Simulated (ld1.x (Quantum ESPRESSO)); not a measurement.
# Pseudopotential generation for rhodium: TM, PBE

Aim: build the potential from the settings below, then test how well it stands in for the atom: other configurations, scattering, ghost states and the plane-wave cutoff that it needs.

Method: ld1.x (Quantum ESPRESSO) 7.5, PBE, scalar-relativistic.

## 1. The atom and the settings

The settings as typed:

| Property | Result |
| --- | --- |
| element | rhodium (Rh, Z = 45) |
| type | norm-conserving Troullier–Martins (Kleinman–Bylander form) |
| frozen core | [Ar] 3d10 |
| valence charge | 17 |
| reference configuration | 4s2 4p6 4d8 5s1 5p0 |
| partial waves | 4s (bound): rc 1.00 bohr; 4p (bound): rc 1.55 bohr; 4d (bound): rc 1.40 bohr |
| occupied shells without a wave | 5s |
| local potential | the d channel |
| core correction | Bessel-smoothed model core inside 0.55 bohr |

The outer shells as boxes (Hund's rule for the drawing; the calculation is spin-unpolarised):

```
[Ar] core
3d [↑↓][↑↓][↑↓][↑↓][↑↓]
4s [↑↓]
4p [↑↓][↑↓][↑↓]
4d [↑↓][↑↓][↑↓][↑ ][↑ ]
5s [↑ ]
5p [  ][  ][  ]
```

An earlier all-electron run gives the scale for the radii.

All-electron outer shells of the reference configuration (PBE, scalar-relativistic, ld1.x):

| shell | level (eV) | outermost node (bohr) | outermost maximum (bohr) |
| --- | --- | --- | --- |
| 3p | -482.86 | 0.15 | 0.34 |
| 3d | -300.61 | – | 0.29 |
| 4s | -82.49 | 0.47 | 0.88 |
| 4p | -50.42 | 0.47 | 0.94 |
| 4d | -5.94 | 0.46 | 1.14 |
| 5s | -4.30 | 1.19 | 2.63 |
| 5p | -0.85 | 1.35 | 3.93 |

## 2. Generation

The input, Rh.in:

```
 &input
   title='Rh', zed=45., rel=1, dft='PBE', iswitch=3,
   config='[Kr] 4d8 5s1 5p0',
   nld=3, rlderiv=1.70, eminld=-8.0, emaxld=5.0, deld=0.04
 /
 &inputp
   pseudotype=2, tm=.true., lloc=2,
   nlcc=.true., new_core_ps=.true., rcore=0.55,
   file_pseudopw='Rh.UPF', file_wfcaegen='ae.wfc', file_wfcncgen='nc.wfc', file_beta='beta', file_chi='chi'
 /
3
4S  1  0   2.00   0.00  1.00  1.00  0.0
4P  2  1   6.00   0.00  1.55  1.55  0.0
4D  3  2   8.00   0.00  1.40  1.40  0.0
 &test
   configts(1)='4s2 4p6 4d8 5s1 5p0'
 /
```

Launch:

```sh
$ ld1.x < Rh.in > Rh.out
```

What the program wrote to Rh.out (without the banner and most projector matrices):

```text
     Program LD1 v.7.5
     --------------------------- All-electron run ----------------------------

     Rh
     scalar relativistic calculation

     atomic number is 45.00
     dft =PBE   lsd =0 sic =0 latt =0  beta=0.20 tr2=1.0E-14
     Exchange-correlation= PBE
                           (   1   4   3   4   0   0   0)
     mesh =1233 r(mesh) =  98.82371 a.u. xmin = -7.00 dx = 0.01250
     1 Ry =  13.60569312 eV, c = 137.03599908

     n l     nl                  e(Ry)          e(Ha)          e(eV)
     1 0     1S 1( 2.00)     -1693.3289      -846.6645    -23038.9134
     2 0     2S 1( 2.00)      -245.4905      -122.7453     -3340.0684
     2 1     2P 1( 6.00)      -220.0045      -110.0023     -2993.3141
     3 0     3S 1( 2.00)       -43.8678       -21.9339      -596.8524
     3 1     3P 1( 6.00)       -35.4892       -17.7446      -482.8551
     4 0     4S 1( 2.00)        -6.0632        -3.0316       -82.4943
     4 1     4P 1( 6.00)        -3.7058        -1.8529       -50.4205
     3 2     3D 1(10.00)       -22.0941       -11.0470      -300.6054
     4 2     4D 1( 8.00)        -0.4366        -0.2183        -5.9401
     5 0     5S 1( 1.00)        -0.3160        -0.1580        -4.3000
     5 1     5P 1( 0.00)        -0.0625        -0.0313        -0.8508

     final scf error:  2.7E-15 reached in  34 iterations

     Etot =   -9568.237170 Ry,   -4784.118585 Ha, -130182.498656 eV

     Ekin =    9909.476171 Ry,    4954.738085 Ha,  134825.291786 eV
     Encl =  -23095.705631 Ry,  -11547.852816 Ha, -314233.083280 eV
     Eh   =    3894.991096 Ry,    1947.495548 Ha,   52994.053563 eV
     Exc  =    -276.998804 Ry,    -138.499402 Ha,   -3768.760725 eV

     normalization and overlap integrals

     s(1S/1S) =  1.000000  <r> =   0.0326  <r2> =    0.0014  r(max) =   0.0211
     s(2S/2S) =  1.000000  <r> =   0.1419  <r2> =    0.0237  r(max) =   0.1201
     s(2P/2P) =  1.000000  <r> =   0.1237  <r2> =    0.0187  r(max) =   0.0959
     s(3S/3S) =  1.000000  <r> =   0.3906  <r2> =    0.1746  r(max) =   0.3520
     s(3P/3P) =  1.000000  <r> =   0.3905  <r2> =    0.1772  r(max) =   0.3433
     s(4S/4S) =  1.000000  <r> =   0.9803  <r2> =    1.0896  r(max) =   0.8766
     s(4P/4P) =  1.000000  <r> =   1.0819  <r2> =    1.3435  r(max) =   0.9449
     s(3D/3D) =  1.000000  <r> =   0.3704  <r2> =    0.1640  r(max) =   0.2918
     s(4D/4D) =  1.000000  <r> =   1.5921  <r2> =    3.1759  r(max) =   1.1398
     s(5S/5S) =  1.000000  <r> =   3.3065  <r2> =   12.7169  r(max) =   2.6336
     s(5P/5P) =  1.000000  <r> =   5.3143  <r2> =   34.1679  r(max) =   3.9288

     ------------------------ End of All-electron run ------------------------

     --------------------- Generating NC pseudopotential ---------------------

      Generating local pot.: lloc=2, matching radius rcloc =   1.4000

      Computing core charge for nlcc:

       r > 0.55 : true rho core
      Core charge pseudized with two Bessel functions
      Integrated core pseudo-charge :  21.49

      Wfc   4S  rcut= 0.993  Using Troullier-Martins method

      Wfc   4P  rcut= 1.558  Using Troullier-Martins method

     ------------------- End of pseudopotential generation -------------------

     [... the all-electron block is printed once more ...]


     Computing logarithmic derivative in   1.68979
     Computing logarithmic derivative in   1.68979
     Computing the partial wave expansion
     R is outside the sphere for l=    0 j= 0.00
     R is outside the sphere for l=    1 j= 0.00
       no projector for channel:   2

     ---------------------- Testing the pseudopotential ----------------------

     Rh
     scalar relativistic calculation

     atomic number is 45.00   valence charge is 17.00
     dft =PBE   lsd =0 sic =0 latt =0  beta=0.20 tr2=1.0E-14
     mesh =1233 r(mesh) =  98.82371 xmin = -7.00 dx = 0.01250

     n l     nl             e AE (Ry)        e PS (Ry)    De AE-PS (Ry)
     1 0     4S   1( 2.00)       -6.06322       -6.06336        0.00014
     2 1     4P   1( 6.00)       -3.70584       -3.70584        0.00001
     3 2     4D   1( 8.00)       -0.43659       -0.43659       -0.00000
     2 0     5S   1( 1.00)       -0.31604       -0.31583       -0.00021
     3 1     5P   1( 0.00)       -0.06254       -0.06358        0.00104

     eps = 6.4E-15  iter = 16

     Etot =   -9568.237170 Ry,   -4784.118585 Ha, -130182.498656 eV
     Etotps =  -324.384734 Ry,    -162.192367 Ha,   -4413.479146 eV

     Ekin =      78.626469 Ry,      39.313234 Ha,    1069.767607 eV
     Encl =    -475.473777 Ry,    -237.736889 Ha,   -6469.150300 eV
     Ehrt =     189.272903 Ry,      94.636451 Ha,    2575.189033 eV
     Ecxc =    -128.744225 Ry,     -64.372113 Ha,   -1751.654417 eV
     (Ecc =    -102.809696 Ry,     -51.404848 Ha,   -1398.797180 eV)
     Epseu=      11.933896 Ry,       5.966948 Ha,     162.368931 eV

     ---------------------- End of pseudopotential test ----------------------
```

It took 1.3 s on 1 thread of Neoverse-V2, shared host. This counts the later configuration tests of the new file too.

Partial waves on a coarse radial grid (AE all-electron, PS pseudo):

```
r (bohr)    4p AE   4p PS
   0.078   0.3769  0.0176
   0.155  -0.0591  0.0684
   0.232  -0.4968  0.1491
   0.310  -0.5729  0.2560
   0.388  -0.3637  0.3813
   0.465  -0.0329  0.5147
   0.542   0.3097  0.6489
   0.620   0.6080  0.7765
   0.698   0.8336  0.8873
   0.775   0.9827  0.9731
   0.852   1.0663  1.0308
   0.930   1.0966  1.0584
   1.008   1.0855  1.0558
   1.085   1.0458  1.0271
   1.162   0.9873  0.9777
   1.240   0.9168  0.9130
   1.318   0.8408  0.8397
   1.395   0.7646  0.7644
   1.472   0.6900  0.6899
   1.550   0.6178  0.6178
   1.628   0.5504  0.5504
   1.705   0.4889  0.4889
   1.782   0.4328  0.4328
   1.860   0.3814  0.3814
   1.938   0.3353  0.3353
   2.015   0.2946  0.2946
```

## 3. Transferability test

The input, Rh.test.in:

```
 &input
   title='Rh', zed=45., rel=1, dft='PBE', iswitch=2,
   config='[Kr] 4d8 5s1 5p0'
 /
 &test
   file_pseudo='Rh.UPF', nconf=8,
   configts(1)='4s2 4p6 4d8 5s1 5p0',
   configts(2)='4s2 4p6 4d8 5s0 5p0',
   configts(3)='4s2 4p6 4d7 5s0 5p0',
   configts(4)='4s2 4p6 4d6 5s0 5p0',
   configts(5)='4s2 4p6 4d8 5s0.5 5p0',
   configts(6)='4s2 4p5 4d8 5s1 5p0',
   configts(7)='4s2 4p6 4d7 5s1 5p1',
   configts(8)='4s2 4p6 4d8.5 5s0.5 5p0'
 /
```

Launch:

```sh
$ ld1.x < Rh.test.in > Rh.test.out
```

Rh.test.out, the pseudopotential blocks:

```text
     ---------------------- Testing the pseudopotential ----------------------

     Rh
     scalar relativistic calculation

     atomic number is 45.00   valence charge is 17.00
     dft =PBE   lsd =0 sic =0 latt =0  beta=0.20 tr2=1.0E-14
     mesh =1233 r(mesh) =  98.82371 xmin = -7.00 dx = 0.01250

     n l     nl             e AE (Ry)        e PS (Ry)    De AE-PS (Ry)
     1 0     4S   1( 2.00)       -6.06322       -6.06336        0.00014
     2 1     4P   1( 6.00)       -3.70584       -3.70584        0.00001
     3 2     4D   1( 8.00)       -0.43659       -0.43659       -0.00000
     2 0     5S   1( 1.00)       -0.31604       -0.31583       -0.00021
     3 1     5P   1( 0.00)       -0.06254       -0.06358        0.00104

     eps = 8.6E-15  iter = 14

     Etot =   -9568.237171 Ry,   -4784.118586 Ha, -130182.498677 eV
     Etotps =  -324.384736 Ry,    -162.192368 Ha,   -4413.479176 eV

     Ekin =      78.626467 Ry,      39.313233 Ha,    1069.767579 eV
     Encl =    -475.473778 Ry,    -237.736889 Ha,   -6469.150312 eV
     Ehrt =     189.272904 Ry,      94.636452 Ha,    2575.189047 eV
     Ecxc =    -128.744225 Ry,     -64.372113 Ha,   -1751.654418 eV
     (Ecc =    -102.809696 Ry,     -51.404848 Ha,   -1398.797180 eV)
     Epseu=      11.933896 Ry,       5.966948 Ha,     162.368928 eV

     ---------------------- End of pseudopotential test ----------------------

     ---------------------- Testing the pseudopotential ----------------------

     Rh
     [...]
     n l     nl             e AE (Ry)        e PS (Ry)    De AE-PS (Ry)
     1 0     4S   1( 2.00)       -6.62848       -6.63564        0.00716  !
     2 1     4P   1( 6.00)       -4.27358       -4.28026        0.00668  !
     3 2     4D   1( 8.00)       -0.99835       -1.00510        0.00675  !
     2 0     5S   1( 0.00)       -0.79233       -0.80294        0.01061  !
     3 1     5P   1( 0.00)       -0.45522       -0.47251        0.01729  !

     eps = 7.0E-15  iter = 14

     Etot =   -9567.688836 Ry,   -4783.844418 Ha, -130175.038199 eV
     Etotps =  -323.831148 Ry,    -161.915574 Ha,   -4405.947222 eV
     dEtot_ae =       0.548335 Ry
     dEtot_ps =       0.553588 Ry,   Delta E=      -0.005253 Ry

     [...]
     ---------------------- End of pseudopotential test ----------------------

     ---------------------- Testing the pseudopotential ----------------------

     Rh
     [...]
     n l     nl             e AE (Ry)        e PS (Ry)    De AE-PS (Ry)
     1 0     4S   1( 2.00)       -7.60381       -7.61128        0.00746  !
     2 1     4P   1( 6.00)       -5.23634       -5.24377        0.00743  !
     3 2     4D   1( 7.00)       -1.89203       -1.90060        0.00856  !
     2 0     5S   1( 0.00)       -1.44603       -1.46186        0.01583  !
     3 1     5P   1( 0.00)       -1.01309       -1.03939        0.02630  !

     eps = 4.3E-15  iter = 13

     Etot =   -9566.254826 Ry,   -4783.127413 Ha, -130155.527503 eV
     Etotps =  -322.389244 Ry,    -161.194622 Ha,   -4386.329121 eV
     dEtot_ae =       1.982345 Ry
     dEtot_ps =       1.995492 Ry,   Delta E=      -0.013147 Ry

     [...]
     ---------------------- End of pseudopotential test ----------------------

     ---------------------- Testing the pseudopotential ----------------------

     Rh
     [...]
     n l     nl             e AE (Ry)        e PS (Ry)    De AE-PS (Ry)
     1 0     4S   1( 2.00)       -8.71237       -8.71802        0.00565  !
     2 1     4P   1( 6.00)       -6.32630       -6.33292        0.00662  !
     3 2     4D   1( 6.00)       -2.90402       -2.91264        0.00862  !
     2 0     5S   1( 0.00)       -2.18179       -2.20146        0.01967  !
     3 1     5P   1( 0.00)       -1.66334       -1.69864        0.03530  !

     eps = 9.9E-15  iter = 16

     Etot =   -9563.865762 Ry,   -4781.932881 Ha, -130123.022630 eV
     Etotps =  -319.991248 Ry,    -159.995624 Ha,   -4353.702728 eV
     dEtot_ae =       4.371409 Ry
     dEtot_ps =       4.393488 Ry,   Delta E=      -0.022079 Ry

     [...]
     ---------------------- End of pseudopotential test ----------------------

     ---------------------- Testing the pseudopotential ----------------------

     Rh
     [...]
     n l     nl             e AE (Ry)        e PS (Ry)    De AE-PS (Ry)
     1 0     4S   1( 2.00)       -6.33314       -6.33702        0.00388
     2 1     4P   1( 6.00)       -3.97705       -3.98061        0.00356
     3 2     4D   1( 8.00)       -0.70578       -0.70929        0.00351
     2 0     5S   1( 0.50)       -0.54557       -0.55071        0.00514  !
     3 1     5P   1( 0.00)       -0.24778       -0.25599        0.00821  !

     eps = 7.6E-15  iter = 16

     Etot =   -9568.022625 Ry,   -4784.011312 Ha, -130179.579625 eV
     Etotps =  -324.168921 Ry,    -162.084460 Ha,   -4410.542855 eV
     dEtot_ae =       0.214546 Ry
     dEtot_ps =       0.215816 Ry,   Delta E=      -0.001269 Ry

     [...]
     ---------------------- End of pseudopotential test ----------------------

     ---------------------- Testing the pseudopotential ----------------------

     Rh
     [...]
     n l     nl             e AE (Ry)        e PS (Ry)    De AE-PS (Ry)
     1 0     4S   1( 2.00)       -7.03611       -7.04195        0.00584  !
     2 1     4P   1( 5.00)       -4.65642       -4.66318        0.00676  !
     3 2     4D   1( 8.00)       -1.29264       -1.29543        0.00279
     2 0     5S   1( 1.00)       -0.90178       -0.90774        0.00596  !
     3 1     5P   1( 0.00)       -0.52739       -0.53854        0.01116  !

     eps = 7.8E-15  iter = 12

     Etot =   -9564.074649 Ry,   -4782.037324 Ha, -130125.864680 eV
     Etotps =  -320.216401 Ry,    -160.108201 Ha,   -4356.766085 eV
     dEtot_ae =       4.162522 Ry
     dEtot_ps =       4.168335 Ry,   Delta E=      -0.005813 Ry

     [...]
     ---------------------- End of pseudopotential test ----------------------

     ---------------------- Testing the pseudopotential ----------------------

     Rh
     [...]
     n l     nl             e AE (Ry)        e PS (Ry)    De AE-PS (Ry)
     1 0     4S   1( 2.00)       -6.45106       -6.44444       -0.00662  !
     2 1     4P   1( 6.00)       -4.08260       -4.07628       -0.00632  !
     3 2     4D   1( 7.00)       -0.75514       -0.75002       -0.00511  !
     2 0     5S   1( 1.00)       -0.46857       -0.46315       -0.00542  !
     3 1     5P   1( 1.00)       -0.15402       -0.14990       -0.00413

     eps = 9.4E-15  iter = 16

     Etot =   -9567.750666 Ry,   -4783.875333 Ha, -130175.879442 eV
     Etotps =  -323.898978 Ry,    -161.949489 Ha,   -4406.870096 eV
     dEtot_ae =       0.486505 Ry
     dEtot_ps =       0.485758 Ry,   Delta E=       0.000746 Ry

     [...]
     ---------------------- End of pseudopotential test ----------------------

     ---------------------- Testing the pseudopotential ----------------------

     Rh
     [...]
     n l     nl             e AE (Ry)        e PS (Ry)    De AE-PS (Ry)
     1 0     4S   1( 2.00)       -5.94422       -5.94599        0.00177
     2 1     4P   1( 6.00)       -3.59140       -3.59289        0.00148
     3 2     4D   1( 8.50)       -0.34607       -0.34718        0.00111
     2 0     5S   1( 0.50)       -0.28044       -0.28186        0.00143
     3 1     5P   1( 0.00)       -0.04637       -0.04872        0.00235

     eps = 7.0E-15  iter = 14

     Etot =   -9568.283528 Ry,   -4784.141764 Ha, -130183.129390 eV
     Etotps =  -324.430997 Ry,    -162.215499 Ha,   -4414.108590 eV
     dEtot_ae =      -0.046357 Ry
     dEtot_ps =      -0.046261 Ry,   Delta E=      -0.000095 Ry

     [...]
     ---------------------- End of pseudopotential test ----------------------
```

The tests as a table, with energies relative to 4s2 4p6 4d8 5s1 5p0.

| valence configuration | charge | ΔE all-electron (eV) | error AE − PS (meV) |
| --- | --- | --- | --- |
| 4s2 4p6 4d8 5s0 5p0 | +1 | 7.460 | -71 |
| 4s2 4p6 4d7 5s0 5p0 | +2 | 26.971 | -179 |
| 4s2 4p6 4d6 5s0 5p0 | +3 | 59.476 | -300 |
| 4s2 4p6 4d8 5s0.5 5p0 | +0.5 | 2.919 | -17 |
| 4s2 4p5 4d8 5s1 5p0 | +1 | 56.634 | -79 |
| 4s2 4p6 4d7 5s1 5p1 | 0 | 6.619 | +10 |
| 4s2 4p6 4d8.5 5s0.5 5p0 | 0 | -0.631 | -1.3 |

## 4. Scattering by logarithmic derivatives

Taken from the files of the generation run. The phase is arctan(r·u′/u) with u = r·R, unwrapped, with energies in Ry. A pole is an energy at which the radial function vanishes at the test radius. The pseudo phase is shifted by a multiple of π to meet the all-electron one at the reference energy. Levels narrower than the energy grid can be missing from the poles. The last column is the largest difference on the grid between −1 and +1 Ry.

| channel | radius (bohr) | reference (Ry) | poles AE | poles PS | window around the reference with phases within 0.05 rad (Ry) | largest difference near zero (rad) |
| --- | --- | --- | --- | --- | --- | --- |
| s | 1.69 | -6.06 | -5.38 | -5.38 | the whole range | 0.000 |
| p | 1.69 | -3.71 | -2.62 | -2.63 | below 3.1 | 0.008 |
| d | 1.69 | -0.44 | 1.78 | 1.78 | the whole range | 0.000 |

Phases (rad) along the scan:

```
E (Ry)    p AE    p PS    d AE    d PS
 -8.00   1.298   1.297   1.349   1.349
 -7.52   1.278   1.278   1.341   1.341
 -7.04   1.253   1.252   1.332   1.332
 -6.56   1.219   1.218   1.321   1.321
 -6.08   1.168   1.167   1.309   1.309
 -5.60   1.085   1.084   1.295   1.294
 -5.12   0.923   0.921   1.278   1.277
 -4.64   0.494   0.491   1.257   1.257
 -4.16  -0.573  -0.575   1.231   1.231
 -3.68  -1.224  -1.224   1.198   1.198
 -3.20  -1.449  -1.450   1.153   1.153
 -2.72  -1.556  -1.556   1.089   1.088
 -2.24  -1.620  -1.621   0.988   0.987
 -1.76  -1.665  -1.667   0.810   0.810
 -1.28  -1.701  -1.703   0.450   0.449
 -0.80  -1.733  -1.735  -0.240  -0.240
 -0.32  -1.762  -1.766  -0.891  -0.891
  0.16  -1.791  -1.796  -1.219  -1.219
  0.64  -1.821  -1.828  -1.386  -1.386
  1.12  -1.855  -1.865  -1.484  -1.484
  1.60  -1.893  -1.907  -1.551  -1.551
  2.08  -1.939  -1.959  -1.600  -1.601
  2.56  -1.996  -2.026  -1.641  -1.641
  3.04  -2.070  -2.118  -1.676  -1.677
  3.52  -2.172  -2.250  -1.709  -1.710
  4.00  -2.318  -2.452  -1.742  -1.743
  4.48  -2.535  -2.767  -1.776  -1.777
  4.96  -2.856  -3.204  -1.813  -1.815
```

## 5. Plane-wave convergence, by spherical Bessel functions

This step uses the generator's waves and projectors in a separate script. Basis: spherical Bessel functions vanishing at 20 bohr, q² up to the cutoff; potential fixed at the reference.

All-electron valence levels (Ry): 4s -6.0632, 5s -0.3160, 4p -3.7058, 5p -0.0625, 4d -0.4366. The lowest levels of each channel (Ry) by cutoff; the last column sums, over occupied levels, occupation times the distance from the level at 400 Ry. A positive value at high cutoff is not a bound level.

```
cutoff (Ry)     s #1     s #2     p #1     p #2     d #1    f #1  Σ f·Δε (mRy)
          8  -5.0510  -0.2420  -2.3607  -0.0243   0.0496  0.1092       14059.0
         21  -5.4050  -0.2632  -3.6504  -0.0602  -0.1983  0.1092        3607.8
         45  -5.9927  -0.3089  -3.7037  -0.0635  -0.4236  0.1092         264.7
         90  -6.0387  -0.3134  -3.7058  -0.0635  -0.4365  0.1092          52.5
        140  -6.0616  -0.3156  -3.7058  -0.0635  -0.4366  0.1092           3.7
        160  -6.0617  -0.3157  -3.7058  -0.0635  -0.4366  0.1092           3.4
        230  -6.0631  -0.3158  -3.7058  -0.0635  -0.4366  0.1092           0.5
        300  -6.0633  -0.3158  -3.7058  -0.0635  -0.4366  0.1092           0.1
        400  -6.0633  -0.3158  -3.7058  -0.0635  -0.4366  0.1092           0.0
```

The sum stays within 10 mRy from 140 Ry and within 1 mRy from 230 Ry. The sum leaves out empty levels, which can need more. Ghost test: no level below the all-electron spectrum of its channel (s, p, d, f tested).

## 6. Outcome

| quantity | value |
| --- | --- |
| cutoffs for 10 and 1 mRy, occupied levels | 140 Ry and 230 Ry |
| bound ghosts | none found |
| largest test error (AE − PS) | -300 meV, for 4s2 4p6 4d6 5s0 5p0 |
| largest phase difference near zero energy, channels read | 0.008 rad |

In words: By total energies transferability is poor: the largest error is 300 meV on 59.5 eV, for 4s2 4p6 4d6 5s0 5p0. That test lies far up in energy; among those under 40 eV, nearer to bonding, the largest error is 179 meV. The potential is very hard: the looser tolerance needs 140 Ry. The slowest occupied level is 4s: taken alone it needs 200 Ry to come within 1 mRy, against 110 Ry for 5s. It is free of bound ghosts as far as tested. Near zero energy the phases of the channels with partial waves agree within 0.008 rad.
